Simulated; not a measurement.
**Al2C3: what a guessed cell relaxes into**

The task: take a trial cell of Al2C3 to zero force and stress.

Program: an electronic-structure code. Level of theory: DFT PBE, scalar-relativistic, plane waves, PAW. These are calculated values, not measurements.

## (1) The starting structure

The structure is cubic, space group Pm-3m (No. 221). Conventional cell: a = 4.103 Å, b = 4.103 Å, c = 4.103 Å, α = 90.00°, β = 90.00°, γ = 90.00°. Around Al (site symmetry m-3m) lie 6 C at 2.05 Å. Al (site symmetry m-3m) is surrounded by 12 C at 2.90 Å. C (site symmetry 4/mmm) is surrounded by 6 Al at 2.05 to 2.90 Å.

As a file:

```cif
data_structure
_symmetry_space_group_name_H-M 'P 1'
_symmetry_Int_Tables_number 1
_cell_length_a 4.1029
_cell_length_b 4.1029
_cell_length_c 4.1029
_cell_angle_alpha 90.000
_cell_angle_beta 90.000
_cell_angle_gamma 90.000
_cell_volume 69.07
loop_
_atom_site_label
_atom_site_type_symbol
_atom_site_fract_x
_atom_site_fract_y
_atom_site_fract_z
_atom_site_occupancy
Al1 Al 0.00000 0.00000 0.00000 1
Al2 Al 0.50000 0.50000 0.50000 1
C1 C 0.50000 0.00000 0.00000 1
C2 C 0.00000 0.50000 0.00000 1
C3 C 0.00000 0.00000 0.50000 1
```

The cell is invented: random cell by space group and Wyckoff sites (Pm-3m, No. 221). Its size is a rough estimate.

## (2) The guess as it stands, on a coarse mesh

Contents of input.yaml:

```yaml
crystal:
  lattice:
    - [4.10287542, 0.0, 0.0]
    - [0.0, 4.10287542, 0.0]
    - [0.0, 0.0, 4.10287542]
  atoms:
    - { symbol: Al, position: [0.0, 0.0, 0.0] }
    - { symbol: Al, position: [0.5, 0.5, 0.5] }
    - { symbol: C, position: [0.5, 0.0, 0.0] }
    - { symbol: C, position: [0.0, 0.5, 0.0] }
    - { symbol: C, position: [0.0, 0.0, 0.5] }
basis:
  ecutwfc: 420
kpoints:
  mp_grid: { grid: [4, 4, 4] }
hamiltonian:
  xc: pbe
scf:
  occupations: { method: gaussian, width: 0.1 }
  lower_state_search: "off"
output:
  forces: true
  stress: true
  eigenvalues: true
```

On the command line:

```sh
$ dft run input.yaml --threads 1 --pin off --max-ram 2560MiB --backend cpu --events-out ev --progress --plain --runs-dir out
```

Standard output, cut to the lines that bear on the results:

```text
[...]
SCF converged after 6 iterations
Free energy (F): -1816.554212 eV
[...]
E sigma→0 (E₀):  -1816.546752 eV
Entropy (-TS):   -0.014919 eV (-2.984 meV/atom)
Fermi energy:    5.338382 eV
[...]
--- Forces (eV/Å), atoms counted from 1 ---
  atom   1  Al    -0.00000000     0.00000000    -0.00000000
  atom   2  Al     0.00000000     0.00000000     0.00000000
  atom   3  C      0.00000000    -0.00000000     0.00000000
  atom   4  C      0.00000000    -0.00000000     0.00000000
  atom   5  C      0.00000000    -0.00000000    -0.00000000
[...]
--- Stress (GPa, compression-positive) ---
      -12.932579      -0.000000       0.000000
        0.000000     -12.932579       0.000000
       -0.000000       0.000000     -12.932579
  P = ⅓ Tr σ = -12.9326 GPa (-129.326 kbar)
--- Band table (eV; the first three rows and the last of 10) ---
  k-point 0: bands = ["-7.4190", "-2.6545", "-2.6545", "1.0900", "1.0900", "1.0900", "3.4661", "6.0894", "6.0894", "6.0894", "6.2159", "6.2159", "6.2159", "12.4106"]
[...]
```

Wall time 1.1 s (1 thread of Intel Xeon at 2.70GHz, shared host); peak memory 0.3 GiB.

The probe gives pressure -12.9 GPa, largest force 0.00 eV/Å, gap on this mesh none (metal). A guess like this is first relaxed loosely on the coarse mesh.

## (3) Spin check on a coarse mesh

input.yaml: that of step 2 with these lines changed.

```diff
@@ -8,5 +8,5 @@
     - { symbol: Al, position: [0.5, 0.5, 0.5] }
-    - { symbol: C, position: [0.5, 0.0, 0.0] }
-    - { symbol: C, position: [0.0, 0.5, 0.0] }
-    - { symbol: C, position: [0.0, 0.0, 0.5] }
+    - { symbol: C, position: [0.5, 0.0, 0.0], spin: 1.0 }
+    - { symbol: C, position: [0.0, 0.5, 0.0], spin: 1.0 }
+    - { symbol: C, position: [0.0, 0.0, 0.5], spin: 1.0 }
 basis:
@@ -24 +24,4 @@
   eigenvalues: true
+  populations: true
+magnetization:
+  spin_polarized: true
```

On the command line:

```sh
$ dft run input.yaml --threads 1 --pin off --max-ram 2560MiB --backend cpu --events-out ev --progress --plain --runs-dir out
```

Standard output, cut to the lines that bear on the results:

```text
[...]
SCF converged after 19 iterations
Magnetization: -0.0000 μB (9.0000 up, 9.0000 down)
Absolute magnetization: 0.0000 μB (∫|ρ↑−ρ↓|, with the PAW one-centre terms)
Spin contamination: 0.0000 ħ² per cell (⟨S²⟩ above its minimum at these occupations)
Per-site moments (μB) at R_I (Å): [(-1.2543706224695526e-7, 0.8462180553750001), (3.8247301449072545e-7, 1.1967330506363116), (-1.0913503728336064e-6, 0.8462180553750001), (-1.0913503728041667e-6, 0.8462180553750001), (-1.091350372853382e-6, 0.8462180553750001)]
Free energy (F): -1816.554212 eV
[...]
E sigma→0 (E₀):  -1816.546753 eV
Entropy (-TS):   -0.014916 eV (-2.983 meV/atom)
Fermi energy:    5.338360 eV
[...]
--- Forces (eV/Å), atoms counted from 1 ---
  atom   1  Al    -0.00000000     0.00000000     0.00000000
  atom   2  Al    -0.00000000    -0.00000000     0.00000000
  atom   3  C      0.00000000    -0.00000000    -0.00000000
  atom   4  C      0.00000000    -0.00000000    -0.00000000
  atom   5  C      0.00000000     0.00000000    -0.00000000
[...]
--- Stress (GPa, compression-positive) ---
      -12.932912      -0.000000       0.000000
       -0.000000     -12.932912       0.000000
        0.000000       0.000000     -12.932912
  P = ⅓ Tr σ = -12.9329 GPa (-129.329 kbar)
--- Band table (eV; the first three rows and the last of 20) ---
  k-point 0 ↑: bands = ["-7.4190", "-2.6545", "-2.6545", "1.0900", "1.0900", "1.0900", "3.4662", "6.0894", "6.0894", "6.0894", "6.2159", "6.2159", "6.2159", "12.4105", "12.6392", "12.6392"]
[...]
--- Löwdin populations: 5 sites ---
  site symbol       q [e]    m [muB]
     0     Al      2.2551     0.0000
     1     Al      2.2457     0.0000
     2      C      4.4527    -0.0000
     3      C      4.4527    -0.0000
     4      C      4.4527    -0.0000
  spilling = 0.007841 (of n_electrons = 18.000000)
```

Wall time 5.3 s (1 thread of Intel Xeon at 2.70GHz, shared host); peak memory 0.32 GiB.

Per atom:

```csv
atom,Löwdin electrons
Al1,2.25
Al2,2.25
C3,4.45
C4,4.45
C5,4.45
```

The same cell is solved with trial moments on C. The largest site moment that stays is 0.00 μB and the cell's total 0.00 μB. The workflow keeps spin only above 0.25 μB on a site, so the next run goes without spin.

## (4) Coarse relaxation

Contents of input.yaml:

```yaml
crystal:
  lattice:
    - [4.10287542, 0.0, 0.0]
    - [0.0, 4.10287542, 0.0]
    - [0.0, 0.0, 4.10287542]
  atoms:
    - { symbol: Al, position: [0.0, 0.0, 0.0] }
    - { symbol: Al, position: [0.5, 0.5, 0.5] }
    - { symbol: C, position: [0.5, 0.0, 0.0] }
    - { symbol: C, position: [0.0, 0.5, 0.0] }
    - { symbol: C, position: [0.0, 0.0, 0.5] }
basis:
  ecutwfc: 420
kpoints:
  mp_grid: { grid: [4, 4, 4] }
hamiltonian:
  xc: pbe
scf:
  occupations: { method: gaussian, width: 0.1 }
  lower_state_search: "off"
output:
  forces: true
  stress: true
  eigenvalues: true
relax:
  adjacent_minimum: "off"
  f_tol: 0.04
  max_steps: 70
  cell: { stress_tol: 0.4 }
```

On the command line:

```sh
$ dft run input.yaml --threads 1 --pin off --max-ram 2560MiB --backend cpu --events-out ev --progress --plain --runs-dir out
```

Standard output:

```text
Warning: RAYON_NUM_THREADS=1 ignored (pool sized by the plan → 1); use --threads N
Engine: dft, x86_64-unknown-linux-gnu
Pseudopotentials: kind: paw
Pseudopotential: Al, paw, valence charge 3, recommended cutoff 420 eV (normal), Al.paw
Pseudopotential: C, paw, valence charge 4, recommended cutoff 420 eV (normal), C.paw
Functional definition: PBE
  parameter kappa = 0.804
  parameter beta = 0.06672455060314922
  exchange = pbe_x(kappa = kappa, mu = beta*pi^2/3)
  correlation = pbe_c(beta = beta)
Crystal: 5 atoms, lattice volume = 69.066 Å³
Basis set: ecut = 420 eV, 1357 PW (Γ), exchange–correlation on 60×60×60 points (8 copies of the dense FFT grid, shifted against one another)
Bands: 14, of which v1, the nominal top of the filled ones, is band 9 counted from 1 (8 counted from 0)
Symmetry: 48 space group operations
Space group: Pm-3m (ITA 221), of the structure as read, at distance tolerance 4.1e-5 Å
k-points: 10 of 64
Non-local potential: Al, projectors of the file, l = 0: 2, l = 1: 2, l = 2: 1
Non-local potential: C, projectors of the file, l = 0: 2, l = 1: 2, l = 2: 1
PAW form: soft (Blöchl's): semilocal exchange-correlation on the pseudo side does not see the compensation charge
PAW one-centre angular grid: Al, 110 points (default); XC on 64 Gauss nodes
PAW one-centre angular grid: C, 110 points (default); XC on 64 Gauss nodes
Initial density: superposition of atomic densities (neutral atoms: chi_scale 0, normalization atom), corrected by the library's trained network
Initial wavefunctions: pseudopotential atomic-orbital guess
Functional: x = pbe(κ = 0.804, μ = 0.2195149727645171), c = pbe(β = 0.06672455060314922)
SCF iter   1: F=—  HF=-1816.564442 eV  |F-HF|=—  |Δ(HF+E_count)|=         —  Δρ=5.65e-3  dr2=3.54e-2  ethr=1.77e-3  ⟨swp⟩=5.5  Hψ=800  notcnv=0
preconditioner: auto → Resta (q_TF=auto, 2.181 Å⁻¹)  ε∞=8.6  [insulator: Δε(μ)=0.166 eV  Ē_g=6.894 eV  σ=0.100 eV  W_gap=0.69  n_scr=18 (ndim 8)  ℏωp=19.0 eV  f_vac=0.000  D(μ)=2.64/eV (n_scr^D=18)  ε∞_Penn≈8.6]
SCF iter   2: F=—  HF=-1816.556723 eV  |F-HF|=—  |Δ(HF+E_count)|=   7.72e-3  Δρ=2.63e-3  dr2=1.03e-2  ethr=1.97e-4  ⟨swp⟩=1.0  Hψ=220  notcnv=0
SCF iter   3: F=—  HF=-1816.553894 eV  |F-HF|=—  |Δ(HF+E_count)|=   2.83e-3  Δρ=7.54e-4  dr2=1.84e-4  ethr=5.71e-5  ⟨swp⟩=2.6  Hψ=229  notcnv=0
SCF iter   4: F=—  HF=-1816.553894 eV  |F-HF|=—  |Δ(HF+E_count)|=   6.51e-7  Δρ=1.75e-4  dr2=2.99e-5  ethr=1.02e-6  ⟨swp⟩=1.1  Hψ=144  notcnv=0
SCF iter   5: F=—  HF=-1816.554211 eV  |F-HF|=—  |Δ(HF+E_count)|=   3.18e-4  Δρ=3.37e-5  dr2=4.11e-7  ethr=1.66e-7  ⟨swp⟩=2.0  Hψ=206  notcnv=0
SCF iter   6: F=-1816.554212 eV  HF=-1816.554212 eV  |F-HF|=1.63e-8  |Δ(HF+E_count)|=   3.15e-7  Δρ=8.78e-6  dr2=5.27e-8  ethr=5.56e-10  ⟨swp⟩=6.1  Hψ=663  notcnv=0
SCF 1 converged in 6 iterations: F = -1816.554212 eV  dr2 = 5.27e-8
relax step   1: F+E_penalty+E_count = -1816.55421166 eV  Δ(F+E_penalty+E_count) = +0.000e0 eV  max|allowed force component| = 1.966e-30 eV/Å  Δτ_max = 0.0000 Å  P = -12.933 GPa  Ω = 69.066 Å³  (6 SCF iters, dr2 threshold 1.00e-7 eV, accepted)
Crystal: 5 atoms, lattice volume = 62.381 Å³
Basis set: ecut = 420 eV, 1213 PW (Γ), exchange–correlation on 60×60×60 points (8 copies of the dense FFT grid, shifted against one another)
Initial density: handed on by an earlier stage of this run
Initial wavefunctions: those handed on with the density
iter 1 solved again at ethr=8.55e-4 eV; its pass at ethr=3.10e-3 eV (dr2=1.54e-1 eV) is discarded
SCF iter   1: F=—  HF=-1816.995514 eV  |F-HF|=—  |Δ(HF+E_count)|=         —  Δρ=1.15e-2  dr2=1.54e-1  ethr=8.55e-4  ⟨swp⟩=1.0  Hψ=1042  notcnv=0
preconditioner: auto → none  [insulator: Δε(μ)=0.232 eV  Ē_g=7.349 eV  σ=0.100 eV  W_gap=0.82  n_scr=6 (ndim 8)  ℏωp=19.9 eV  f_vac=0.000  D(μ)=2.40/eV (n_scr^D=18)  ε∞_Penn≈8.4]
SCF iter   2: F=—  HF=-1816.949627 eV  |F-HF|=—  |Δ(HF+E_count)|=   4.59e-2  Δρ=2.35e-3  dr2=4.56e-3  ethr=8.55e-4  ⟨swp⟩=2.3  Hψ=233  notcnv=0
SCF iter   3: F=—  HF=-1816.948048 eV  |F-HF|=—  |Δ(HF+E_count)|=   1.58e-3  Δρ=7.07e-4  dr2=2.92e-4  ethr=2.53e-5  ⟨swp⟩=1.9  Hψ=233  notcnv=0
SCF iter   4: F=—  HF=-1816.948291 eV  |F-HF|=—  |Δ(HF+E_count)|=   2.43e-4  Δρ=1.13e-4  dr2=5.32e-6  ethr=1.62e-6  ⟨swp⟩=2.7  Hψ=216  notcnv=0
iter 5 did not close the SCF: its close was put off for the readings that it lacked (scf_convergence_deferred on its scf_iter line)
SCF iter   5: F=-1816.948291 eV  HF=-1816.948291 eV  |F-HF|=6.99e-8  |Δ(HF+E_count)|=   2.81e-7  Δρ=2.35e-5  dr2=1.50e-7  ethr=2.95e-8  ⟨swp⟩=2.8  Hψ=223  notcnv=0
SCF iter   6: F=-1816.948291 eV  HF=-1816.948291 eV  |F-HF|=3.61e-10  |Δ(HF+E_count)|=   9.03e-8  Δρ=1.58e-6  dr2=1.44e-9  ethr=8.36e-10  ⟨swp⟩=3.3  Hψ=515  notcnv=0
SCF 2 converged in 6 iterations: F = -1816.948291 eV  dr2 = 1.44e-9
relax step   2: F+E_penalty+E_count = -1816.94829133 eV  Δ(F+E_penalty+E_count) = -3.941e-1 eV  max|allowed force component| = 2.526e-30 eV/Å  Δτ_max = 0.0000 Å  P = -4.743 GPa  Ω = 62.381 Å³  energy of the carried Pulay correction = +1.007e-2 eV  (6 SCF iters, dr2 threshold 5.00e-7 eV, accepted)
Crystal: 5 atoms, lattice volume = 59.074 Å³
Basis set: ecut = 420 eV, 1189 PW (Γ), exchange–correlation on 60×60×60 points (8 copies of the dense FFT grid, shifted against one another)
iter 1 solved again at ethr=2.70e-4 eV; its pass at ethr=3.10e-3 eV (dr2=4.85e-2 eV) is discarded
SCF iter   1: F=—  HF=-1817.007299 eV  |F-HF|=—  |Δ(HF+E_count)|=         —  Δρ=6.82e-3  dr2=4.93e-2  ethr=2.70e-4  ⟨swp⟩=1.0  Hψ=929  notcnv=0
preconditioner: auto → none  [insulator: Δε(μ)=0.164 eV  Ē_g=7.577 eV  σ=0.100 eV  W_gap=0.71  n_scr=6 (ndim 8)  ℏωp=20.5 eV  f_vac=0.000  D(μ)=2.47/eV (n_scr^D=18)  ε∞_Penn≈8.3]
SCF iter   2: F=—  HF=-1816.992469 eV  |F-HF|=—  |Δ(HF+E_count)|=   1.48e-2  Δρ=1.44e-3  dr2=1.56e-3  ethr=2.70e-4  ⟨swp⟩=2.7  Hψ=219  notcnv=0
SCF iter   3: F=—  HF=-1816.991885 eV  |F-HF|=—  |Δ(HF+E_count)|=   5.84e-4  Δρ=4.05e-4  dr2=9.83e-5  ethr=8.65e-6  ⟨swp⟩=2.6  Hψ=238  notcnv=0
SCF iter   4: F=—  HF=-1816.992195 eV  |F-HF|=—  |Δ(HF+E_count)|=   3.10e-4  Δρ=8.02e-5  dr2=2.61e-6  ethr=5.46e-7  ⟨swp⟩=2.9  Hψ=227  notcnv=0
iter 5 did not close the SCF: its close was put off for the readings that it lacked (scf_convergence_deferred on its scf_iter line)
SCF iter   5: F=-1816.992195 eV  HF=-1816.992195 eV  |F-HF|=2.34e-8  |Δ(HF+E_count)|=   4.48e-7  Δρ=1.43e-5  dr2=4.91e-8  ethr=1.45e-8  ⟨swp⟩=2.9  Hψ=230  notcnv=0
SCF iter   6: F=-1816.992195 eV  HF=-1816.992195 eV  |F-HF|=2.73e-12  |Δ(HF+E_count)|=   2.94e-8  Δρ=8.44e-7  dr2=3.01e-10  ethr=2.73e-10  ⟨swp⟩=1.9  Hψ=466  notcnv=0
SCF 3 converged in 6 iterations: F = -1816.992195 eV  dr2 = 3.01e-10
relax step   3: F+E_penalty+E_count = -1816.99219501 eV  Δ(F+E_penalty+E_count) = -4.390e-2 eV  max|allowed force component| = 5.995e-30 eV/Å  Δτ_max = 0.0000 Å  P = +1.280 GPa  Ω = 59.074 Å³  energy of the carried Pulay correction = +1.544e-2 eV  (6 SCF iters, dr2 threshold 5.00e-7 eV, accepted)
Crystal: 5 atoms, lattice volume = 59.747 Å³
iter 1 solved again at ethr=1.27e-5 eV; its pass at ethr=3.10e-3 eV (dr2=2.29e-3 eV) is discarded
SCF iter   1: F=—  HF=-1816.993942 eV  |F-HF|=—  |Δ(HF+E_count)|=         —  Δρ=1.49e-3  dr2=2.38e-3  ethr=1.27e-5  ⟨swp⟩=1.0  Hψ=825  notcnv=0
preconditioner: auto → none  [metal: Δε(μ)=0.096 eV  Ē_g=7.492 eV  σ=0.100 eV  W_gap=0.49  n_scr=6 (ndim 8)  ℏωp=20.4 eV  f_vac=0.000  D(μ)=2.97/eV (n_scr^D=26)]
SCF iter   2: F=—  HF=-1816.993241 eV  |F-HF|=—  |Δ(HF+E_count)|=   7.01e-4  Δρ=3.21e-4  dr2=7.16e-5  ethr=1.27e-5  ⟨swp⟩=2.7  Hψ=230  notcnv=0
SCF iter   3: F=—  HF=-1816.993577 eV  |F-HF|=—  |Δ(HF+E_count)|=   3.35e-4  Δρ=9.02e-5  dr2=4.97e-6  ethr=3.98e-7  ⟨swp⟩=2.6  Hψ=238  notcnv=0
iter 4 did not close the SCF: its close was put off for the readings that it lacked (scf_convergence_deferred on its scf_iter line)
SCF iter   4: F=-1816.993574 eV  HF=-1816.993574 eV  |F-HF|=5.65e-8  |Δ(HF+E_count)|=   2.60e-6  Δρ=1.92e-5  dr2=1.43e-7  ethr=2.76e-8  ⟨swp⟩=2.7  Hψ=215  notcnv=0
iter 5 did not close the SCF: its close was put off for the readings that it lacked (scf_convergence_deferred on its scf_iter line)
SCF iter   5: F=-1816.993574 eV  HF=-1816.993574 eV  |F-HF|=1.27e-9  |Δ(HF+E_count)|=   3.77e-8  Δρ=2.82e-6  dr2=1.87e-9  ethr=7.96e-10  ⟨swp⟩=2.2  Hψ=232  notcnv=0
SCF iter   6: F=-1816.993574 eV  HF=-1816.993574 eV  |F-HF|=2.50e-12  |Δ(HF+E_count)|=   1.22e-9  Δρ=1.40e-7  dr2=7.57e-12  ethr=1.04e-11  ⟨swp⟩=1.0  Hψ=408  notcnv=0
SCF 4 converged in 6 iterations: F = -1816.993574 eV  dr2 = 7.57e-12
relax step   4: F+E_penalty+E_count = -1816.99357399 eV  Δ(F+E_penalty+E_count) = -1.379e-3 eV  max|allowed force component| = 1.267e-29 eV/Å  Δτ_max = 0.0000 Å  P = -0.081 GPa  Ω = 59.747 Å³  energy of the carried Pulay correction = +1.432e-2 eV  (6 SCF iters, dr2 threshold 5.00e-7 eV, accepted)
Basis set: ecut = 420 eV, 1189 PW (Γ), exchange–correlation on 54×54×54 points (8 copies of the dense FFT grid, shifted against one another)
Initial wavefunctions: pseudopotential atomic-orbital guess (no wavefunctions were taken with the density)
iter 1 solved again at ethr=1.43e-7 eV; its pass at ethr=3.10e-3 eV (dr2=2.57e-5 eV) is discarded
SCF iter   1: F=—  HF=-1816.987225 eV  |F-HF|=—  |Δ(HF+E_count)|=         —  Δρ=3.50e-4  dr2=1.05e-5  ethr=1.43e-7  ⟨swp⟩=2.8  Hψ=1164  notcnv=0
preconditioner: auto → none  [insulator: Δε(μ)=0.111 eV  Ē_g=7.498 eV  σ=0.100 eV  W_gap=0.55  n_scr=6 (ndim 8)  ℏωp=20.4 eV  f_vac=0.000  D(μ)=2.84/eV (n_scr^D=26)  ε∞_Penn≈8.4]
SCF iter   2: F=—  HF=-1816.986474 eV  |F-HF|=—  |Δ(HF+E_count)|=   7.51e-4  Δρ=1.75e-4  dr2=2.12e-6  ethr=5.86e-8  ⟨swp⟩=2.0  Hψ=221  notcnv=0
SCF iter   3: F=—  HF=-1816.986487 eV  |F-HF|=—  |Δ(HF+E_count)|=   1.28e-5  Δρ=2.31e-5  dr2=9.82e-8  ethr=1.18e-8  ⟨swp⟩=2.1  Hψ=227  notcnv=0
SCF iter   4: F=—  HF=-1816.986487 eV  |F-HF|=—  |Δ(HF+E_count)|=   1.55e-7  Δρ=4.72e-6  dr2=8.71e-9  ethr=5.45e-10  ⟨swp⟩=2.0  Hψ=225  notcnv=0
iter 5 did not close the SCF: its close was put off for the readings that it lacked (scf_convergence_deferred on its scf_iter line)
SCF iter   5: F=-1816.986487 eV  HF=-1816.986487 eV  |F-HF|=2.28e-10  |Δ(HF+E_count)|=   2.64e-9  Δρ=8.57e-7  dr2=1.17e-10  ethr=4.84e-11  ⟨swp⟩=2.3  Hψ=227  notcnv=0
SCF iter   6: F=-1816.986487 eV  HF=-1816.986487 eV  |F-HF|=2.73e-12  |Δ(HF+E_count)|=  2.52e-10  Δρ=9.50e-8  dr2=4.75e-12  ethr=1.00e-12  ⟨swp⟩=1.1  Hψ=410  notcnv=0
SCF 5 converged in 6 iterations: F = -1816.986487 eV  dr2 = 4.75e-12
relax step   5: F+E_penalty+E_count = -1816.98648707 eV  Δ(F+E_penalty+E_count) = +7.087e-3 eV  max|allowed force component| = 9.729e-31 eV/Å  Δτ_max = 0.0000 Å  P = -0.303 GPa  Ω = 59.747 Å³  stress off target by 3.03e-1 GPa  SCF on the basis re-selected at this cell (its energy is not comparable with the rows above)  (6 SCF iters)
basis re-selected at this cell: Δ(F+E_penalty+E_count) = +7.087e-3 eV, ΔP = -0.222 GPa vs the last step (what re-selecting the basis moved, of the pressure what is left beyond the Pulay correction that the steps carried, after the strain that the cell walked since its last selection, with what the two solves' SCF thresholds leave and, on support functions, any second-order correction that the steps lacked; it is no measure of the basis error at this ecutwfc). The dense FFT grid was sized anew with the basis: this SCF ran on 27×27×27 points, the steps before it on 30×30×30, so part of this shift can come from that change (see relax.cell in the input reference). This SCF's stress stands 3.03e-1 GPa from its target on what of the cell is left free (relax.cell.stress_tol is 4.00e-1 GPa) and its largest allowed force component is 9.73e-31 eV/Å (relax.f_tol is 4.00e-2 eV/Å): within both
SCF converged after 6 iterations
Free energy (F): -1816.986487 eV
Harris-Foulkes:  -1816.986487 eV  (|F-HF|=2.73e-12)
Internal energy: -1816.972288 eV  (E = F + TS)
E sigma→0 (E₀):  -1816.979387 eV
Entropy (-TS):   -0.014199 eV (-2.840 meV/atom)
Fermi energy:    6.738533 eV
--- Per-component energies (eV) ---
  E_band       = 26.331336
  E_kinetic    = 289.612983
  E_local      = -284.904138  (includes V_loc(G=0)·N_el)
  E_nonlocal   = 105.346958
  E_hartree    = 83.503248
  E_xc         = -217.908928
  E_vxc        = -228.782138  (∫ρ·V_xc dr)
  E_paw        = -1228.204921  (= ΣΔE_a)
  E_vpaw       = -21.948821  (= ΣTr[D̂ρ^β])
  E_aug_tail   = 0.000006  (compensation charges beyond the density's cutoff)
  E_ewald      = -564.417496
  E_smearing   = -0.014199  (= −TS)
  E_closure    = -0.000000  (closes the sum)
  Σ components = -1816.986487   (vs F -1816.986487, Δ=0.00e0)
--- Forces (eV/Å), atoms counted from 1 ---
  atom   1  Al    -0.00000000     0.00000000     0.00000000
  atom   2  Al    -0.00000000    -0.00000000     0.00000000
  atom   3  C      0.00000000    -0.00000000    -0.00000000
  atom   4  C      0.00000000     0.00000000    -0.00000000
  atom   5  C      0.00000000     0.00000000    -0.00000000
  max |Σ_I F_I| component: 1.05e-30 eV/Å
--- Stress (GPa, compression-positive) ---
       -0.303043       0.000000      -0.000000
        0.000000      -0.303043      -0.000000
       -0.000000      -0.000000      -0.303043
  P = ⅓ Tr σ = -0.3030 GPa (-3.030 kbar)
--- Band table (eV; the first three rows and the last of 10) ---
  k-point 0: bands = ["-6.9476", "-1.2273", "-1.2273", "1.9471", "1.9471", "1.9471", "5.3416", "7.5859", "7.5859", "7.5859", "7.8457", "7.8457", "7.8457", "14.4992"]
  k-point 1: bands = ["-6.4897", "-2.6729", "-1.1146", "2.3342", "2.3342", "2.7255", "5.8153", "6.5028", "6.5028", "6.8151", "7.8850", "7.8850", "7.9050", "13.0362"]
  k-point 2: bands = ["-5.6111", "-4.2212", "-0.9931", "2.9424", "2.9424", "3.7414", "4.8103", "5.2855", "5.2855", "6.1810", "8.0453", "8.0453", "10.1925", "10.7342"]
  k-point 9: bands = ["-3.0024", "-3.0024", "-3.0024", "-0.7725", "2.0116", "2.0116", "2.0116", "4.4678", "7.4145", "7.4145", "9.6490", "9.6490", "9.6490", "15.2006"]
--- Relaxed structure (4 steps of the walk, 4 accepted, 1 SCFs on fresh bases) ---
  F+E_penalty+E_count = -1816.98648707 eV   max|allowed force component| = 9.729e-31 eV/Å   (the final SCF, on the basis selected at the relaxed cell)
  cell:  # Å, volume = 59.7470 Å³
    - [3.909357355054258, 1.861732279574328e-33, 2.0543252740130515e-33]
    - [1.0913603018194335e-33, 3.9093573550542575, -1.6049416203226965e-35]
    - [2.311115933264683e-33, -1.6049416203226965e-35, 3.909357355054258]
  atoms:
    - { symbol: Al, position: [-3.1293986895229335e-36, 1.955874180944864e-36, 5.867622542841734e-37] }
    - { symbol: Al, position: [0.49999999999999994, 0.5, 0.49999999999999994] }
    - { symbol: C, position: [0.49999999999999994, 3.848781182532762e-48, 2.5426364352282174e-36] }
    - { symbol: C, position: [1.2517594758053685e-35, 0.5, 4.498510616173512e-36] }
    - { symbol: C, position: [1.2517594758053513e-35, -1.271318217614694e-35, 0.49999999999999994] }
```

Wall time 7.6 s (1 thread of Intel Xeon at 2.70GHz, shared host); peak memory 0.33 GiB.

Step by step:

| step | energy from step 1 (eV/cell) | largest force component (eV/Å) | pressure (GPa) | volume (Å³) |
| --- | --- | --- | --- | --- |
| 1 | 0.0000 | 0.0000 | -12.93 | 69.07 |
| 2 | -0.3941 | 0.0000 | -4.74 | 62.38 |
| 3 | -0.4380 | 0.0000 | 1.28 | 59.07 |
| 4 | -0.4394 | 0.0000 | -0.08 | 59.75 |
| 5 | -0.4323 | 0.0000 | -0.30 | 59.75 |

Step 1 is the start. Step 5 repeats the geometry before it on a plane-wave basis chosen anew for that cell, so its energy need not be comparable with the rows above.

|  | before | after | change |
| --- | --- | --- | --- |
| a (Å) | 4.103 | 3.909 | -4.7 % |
| b (Å) | 4.103 | 3.909 | -4.7 % |
| c (Å) | 4.103 | 3.909 | -4.7 % |
| volume (Å³/atom) | 13.81 | 11.95 | -13.5 % |
| shortest distance (Å) | 2.051 | 1.955 | -4.7 % |
| space group (0.01 Å) | Pm-3m | Pm-3m | same |

The run keeps the 48 symmetry operations of the start, so it could not have lowered the symmetry.

[end of part 1 of 2]
